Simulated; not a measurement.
# Te4O: from a guess to a relaxed structure, part 4 of 4

The task: take a trial cell of Te4O to zero force and stress.

DFT PBE, scalar-relativistic, plane waves, PAW. The steps go on from the part before.

## Step 6: Results

The summary covers parts 1 to 4. Changes of volume or cell count from the first structure of part 1.

```
                                                              quantity                                                                       value
                                symmetry at the end (tolerance 0.05 Å)                                                 space group P-62m (No. 189)
                                                     conventional cell  a = 5.999 Å, b = 5.999 Å, c = 4.909 Å, α = 90.00°, β = 90.00°, γ = 120.00°
                                                                volume                                                               30.60 Å³/atom
energy over the elements (uncorrected; H, N, O, F and Cl as molecules)                                                               +0.31 eV/atom
                                                       gap on the mesh                                                                none (metal)
```

The space group P-62m (No. 189) is kept, and the volume per atom shrinks by 5.3 % from the first guess. The formation energy is positive, so the separate elements lie lower. No finished test with a distortion of lower symmetry is shown, so the end may be a saddle point. Spin-orbit coupling is left out for Te. Where forces pass 15 eV/Å atoms stand far too close, the PAW spheres overlap strongly and those numbers are rough.

Wall time of the runs with 5 atoms in the input, where recorded: PBE single point, 8.6 s; PBE cell relaxation (3 runs), 46 s to 2.8 min each. They ran on one thread of Arm Neoverse V1. Launch command: `dft run input.yaml --threads 1 --pin off --max-ram 2560MiB --backend cpu --events-out ev --progress --plain --runs-dir out`. The times give a sense of scale, and aren't a controlled comparison. The hosts were shared with other jobs. The program was a development build.
